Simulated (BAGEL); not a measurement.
# C2H5ClSi (SMILES ClC1C[SiH2]1): a chain of runs

Wanted: a single-point energy (HF/cc-pVDZ), then a single-point energy (NEVPT2(2,2)/cc-pVDZ) of C2H5ClSi. 

The results are computed with BAGEL 1.2.2.

1 further run of the same task is left out (set aside as unsound or not needed).

### 1 The molecule

C2H5ClSi: 9 atoms, total charge 0, spin state singlet. As SMILES, `ClC1C[SiH2]1`. One bond was lengthened or shortened from a relaxed shape.

Bond lengths: Cl1–C2 1.761 Å, C2–C3 1.532 Å, C2–Si4 1.855 Å, C3–Si4 1.853 Å, C2–H5 1.084 Å, C3–H6 1.086 Å, C3–H7 0.923 Å, Si4–H8 1.475 Å, Si4–H9 1.478 Å. Some angles: Cl1–C2–C3 117.2°, Cl1–C2–Si4 122.4°, C3–C2–Si4 65.5°, C2–C3–Si4 65.7°, C2–Si4–C3 48.8°, Cl1–C2–H5 110.3°, C3–C2–H5 115.4°, Si4–C2–H5 119.3°, C2–C3–H6 115.0°, C2–C3–H7 116.2°.

### 2 The energy at HF/cc-pVDZ (density fitting with svp-jkfit) (run 1)

calc.json reads:

```json
{ "bagel" : [

{
  "title" : "molecule",
  "basis" : "cc-pvdz.json",
  "df_basis" : "svp-jkfit",
  "geometry" : [
    { "atom" : "Cl", "xyz" : [ -1.03542252, -0.51980697, -4.16411356 ] },
    { "atom" : "C", "xyz" : [ -0.71870442,  0.97326565, -1.20782601 ] },
    { "atom" : "C", "xyz" : [  1.87588955,  0.84400838,  0.06887296 ] },
    { "atom" : "Si", "xyz" : [ -0.67127229, -0.81932856,  1.80401949 ] },
    { "atom" : "H", "xyz" : [ -1.58230926,  2.83105540, -1.25431327 ] },
    { "atom" : "H", "xyz" : [  3.25331092, -0.34160579, -0.88336004 ] },
    { "atom" : "H", "xyz" : [  2.54300445,  2.36007896,  0.61246024 ] },
    { "atom" : "H", "xyz" : [ -0.73797963, -3.60289514,  1.68080934 ] },
    { "atom" : "H", "xyz" : [ -1.81720222,  0.32754623,  4.07811590 ] }
  ]
},
{
  "title" : "hf"
},
{
  "title" : "print",
  "file" : "orbitals.molden",
  "orbitals" : "true"
}

]}
```

The basis set cc-pVDZ is read from a file made from the Basis Set Exchange's data (not shown).

Run with:

```bash
BAGEL_NUM_THREADS=1 BAGEL calc.json > calc.out
```

Log:

```text
* using 1 threads per process

  ===============================================================
  ===============================================================

  *** Geometry ***

  { "atom" : "Cl", "xyz" : [     -1.035423,     -0.519807,     -4.164114 ] },
  { "atom" : "C", "xyz" : [     -0.718704,      0.973266,     -1.207826 ] },
  { "atom" : "C", "xyz" : [      1.875890,      0.844008,      0.068873 ] },
  { "atom" : "Si", "xyz" : [     -0.671272,     -0.819329,      1.804019 ] },
  { "atom" : "H", "xyz" : [     -1.582309,      2.831055,     -1.254313 ] },
  { "atom" : "H", "xyz" : [      3.253311,     -0.341606,     -0.883360 ] },
  { "atom" : "H", "xyz" : [      2.543004,      2.360079,      0.612460 ] },
  { "atom" : "H", "xyz" : [     -0.737980,     -3.602895,      1.680809 ] },
  { "atom" : "H", "xyz" : [     -1.817202,      0.327546,      4.078116 ] },

  Number of auxiliary basis functions:      496

  Since a DF basis is specified, we compute 2- and 3-index integrals:
    o Being stored without compression. Storage requirement is 0.031 GB

  Number of basis functions:       89
  Number of electrons      :       48

    * METHOD: MOLECULE                             0.27

  *** RHF ***

  === Nuclear Repulsion ===
   202.8934273141

      * DIIS with orbital gradients will be used.

  === RHF iteration (cc-pvdz.json) ===
      0       -826.86846674          0.01347713           0.08
      1       -826.97664383          0.00658957           0.07
      2       -826.99894301          0.00155342           0.07
      3       -827.00071083          0.00037133           0.07
      4       -827.00081598          0.00011062           0.08
      5       -827.00082532          0.00002675           0.07
      6       -827.00082639          0.00001066           0.07
      7       -827.00082656          0.00000255           0.07
      8       -827.00082658          0.00000080           0.07
      9       -827.00082658          0.00000033           0.08
     10       -827.00082658          0.00000011           0.07
     11       -827.00082658          0.00000005           0.07
     12       -827.00082658          0.00000001           0.07
     13       -827.00082658          0.00000000           0.07
    * SCF iteration converged.

    * Permanent dipole moment:
           (   -0.138901,    -0.216244,    -0.891533) a.u.

    * METHOD: HF                                   1.23

    * METHOD: PRINT                                0.02

  ===============================================================
```

Run time: 1.6 s. Hardware: 1 thread of Arm Neoverse V1, shared host; peak memory 0.15 GiB.

### 3 The energy at NEVPT2(2,2)/cc-pVDZ (density fitting with svp-jkfit) (run 2)

input.json reads:

```json
{ "bagel" : [

{
  "title" : "molecule",
  "basis" : "cc-pvdz.json",
  "df_basis" : "svp-jkfit",
  "geometry" : [
    { "atom" : "Cl", "xyz" : [ -1.03542252, -0.51980697, -4.16411356 ] },
    { "atom" : "C", "xyz" : [ -0.71870442,  0.97326565, -1.20782601 ] },
    { "atom" : "C", "xyz" : [  1.87588955,  0.84400838,  0.06887296 ] },
    { "atom" : "Si", "xyz" : [ -0.67127229, -0.81932856,  1.80401949 ] },
    { "atom" : "H", "xyz" : [ -1.58230926,  2.83105540, -1.25431327 ] },
    { "atom" : "H", "xyz" : [  3.25331092, -0.34160579, -0.88336004 ] },
    { "atom" : "H", "xyz" : [  2.54300445,  2.36007896,  0.61246024 ] },
    { "atom" : "H", "xyz" : [ -0.73797963, -3.60289514,  1.68080934 ] },
    { "atom" : "H", "xyz" : [ -1.81720222,  0.32754623,  4.07811590 ] }
  ]
},
{
  "title" : "hf"
},
{
  "title" : "casscf",
  "nstate" : 1,
  "nact" : 2,
  "nclosed" : 23,
  "active" : [17, 27],
  "maxiter" : 200,
  "natocc" : true
},
{
  "title" : "nevpt2",
  "nstate" : 1,
  "nact" : 2,
  "nclosed" : 23,
  "active" : [17, 27],
  "maxiter" : 200,
  "natocc" : true,
  "ncore" : 12
},
{
  "title" : "print",
  "file" : "orbitals.molden",
  "orbitals" : true
}

]}
```

The basis set cc-pVDZ is read from a file made from the Basis Set Exchange's data (not shown).

Run with:

```bash
BAGEL_NUM_THREADS=1 BAGEL input.json > input.out
```

Log:

```text
* using 1 threads per process

  ===============================================================
  ===============================================================

  *** Geometry ***

  { "atom" : "Cl", "xyz" : [     -1.035423,     -0.519807,     -4.164114 ] },
  { "atom" : "C", "xyz" : [     -0.718704,      0.973266,     -1.207826 ] },
  { "atom" : "C", "xyz" : [      1.875890,      0.844008,      0.068873 ] },
  { "atom" : "Si", "xyz" : [     -0.671272,     -0.819329,      1.804019 ] },
  { "atom" : "H", "xyz" : [     -1.582309,      2.831055,     -1.254313 ] },
  { "atom" : "H", "xyz" : [      3.253311,     -0.341606,     -0.883360 ] },
  { "atom" : "H", "xyz" : [      2.543004,      2.360079,      0.612460 ] },
  { "atom" : "H", "xyz" : [     -0.737980,     -3.602895,      1.680809 ] },
  { "atom" : "H", "xyz" : [     -1.817202,      0.327546,      4.078116 ] },

  Number of auxiliary basis functions:      496

  Since a DF basis is specified, we compute 2- and 3-index integrals:
    o Being stored without compression. Storage requirement is 0.031 GB

  Number of basis functions:       89
  Number of electrons      :       48

    * METHOD: MOLECULE                             0.27

  *** RHF ***

  === Nuclear Repulsion ===
   202.8934273141

      * DIIS with orbital gradients will be used.

  === RHF iteration (cc-pvdz.json) ===
      0       -826.86846674          0.01347713           0.08
      1       -826.97664383          0.00658957           0.08
      2       -826.99894301          0.00155342           0.07
      3       -827.00071083          0.00037133           0.07
      4       -827.00081598          0.00011062           0.07
      5       -827.00082532          0.00002675           0.07
      6       -827.00082639          0.00001066           0.07
      7       -827.00082656          0.00000255           0.07
      8       -827.00082658          0.00000080           0.07
      9       -827.00082658          0.00000033           0.07
     10       -827.00082658          0.00000011           0.07
     11       -827.00082658          0.00000005           0.07
     12       -827.00082658          0.00000001           0.07
     13       -827.00082658          0.00000000           0.07
    * SCF iteration converged.

    * Permanent dipole moment:
           (   -0.138901,    -0.216244,    -0.891533) a.u.

    * METHOD: HF                                   1.23

  ---------------------------
      CASSCF calculation
  ---------------------------

    ==== Active orbitals : =====
         Orbital 17
         Orbital 27
    ============================

    * nstate   :      1
    * nclosed  :     23
    * nact     :      2
    * nvirt    :     64
  === CASSCF iteration (cc-pvdz.json) ===

    * Using the second-order algorithm

      0  0      -827.00109668     5.10e-05      0.02

      1  0      -827.00144979     5.74e-05      0.40

      2  0      -827.00193475     6.76e-05      0.39

      3  0      -827.00311008     1.19e-04      0.42

      4  0      -827.00540870     2.30e-04      0.36

      5  0      -827.01052131     4.65e-04      0.41

      6  0      -827.01514374     9.25e-04      0.42

      7  0      -827.01679090     1.58e-04      0.44

      8  0      -827.01684141     3.11e-05      0.41

      9  0      -827.01684323     6.78e-06      0.42

     10  0      -827.01684329     1.50e-06      0.41

     11  0      -827.01684329     3.94e-07      0.45

     12  0      -827.01684329     1.17e-07      0.46

     13  0      -827.01684329     3.62e-08      0.44

     14  0      -827.01684329     1.14e-08      0.37

     15  0      -827.01684329     3.59e-09      0.34

    * Second-order optimization converged. *

     guess   0:   closed 1.                   open ..

  === FCI iteration ===

      0  0      -827.00044556     7.34e-02      0.00
      1  0      -827.01674009     4.48e-03      0.00
      2  0 *    -827.01684329     1.05e-15      0.00

     * ci vector, state   0, <S^2> = 0.0000
       2.     0.9937987137
       .2    -0.1111940496

    * METHOD: CASSCF                               6.36

    * freezing 12 orbitals

  === DF-NEVPT2 calculation ===

    * 3-index integral transformation done
    * assembly done

      NEVPT2 correlation energy:   -0.4931857837      0.19

          (+0)     -0.3887743237
          (+0)'    -0.0350080360
          (+1)     -0.0151983752
          (+1)'    -0.0000000000
          (+2)     -0.0011195614
          (-1)     -0.0474707722
          (-1)'     0.0000000000
          (-2)     -0.0056147153

      NEVPT2 total energy:       -827.5100290716

    * METHOD: NEVPT2                               0.32

    * METHOD: PRINT                                0.02

  ===============================================================
```

Wall time 8.4 s (1 thread of Arm Neoverse V1, shared host); peak memory 0.15 GiB.

### 4 Results

```
                                quantity          value
         run 1, HF/cc-pVDZ: total energy  -827.00083 Eh
        run 1, HF/cc-pVDZ: dipole moment         2.36 D
          run 1, HF/cc-pVDZ: HOMO energy       -9.64 eV
          run 1, HF/cc-pVDZ: LUMO energy        3.44 eV
        run 1, HF/cc-pVDZ: HOMO–LUMO gap       13.08 eV
run 2, NEVPT2(2,2)/cc-pVDZ: total energy  -827.51003 Eh
```
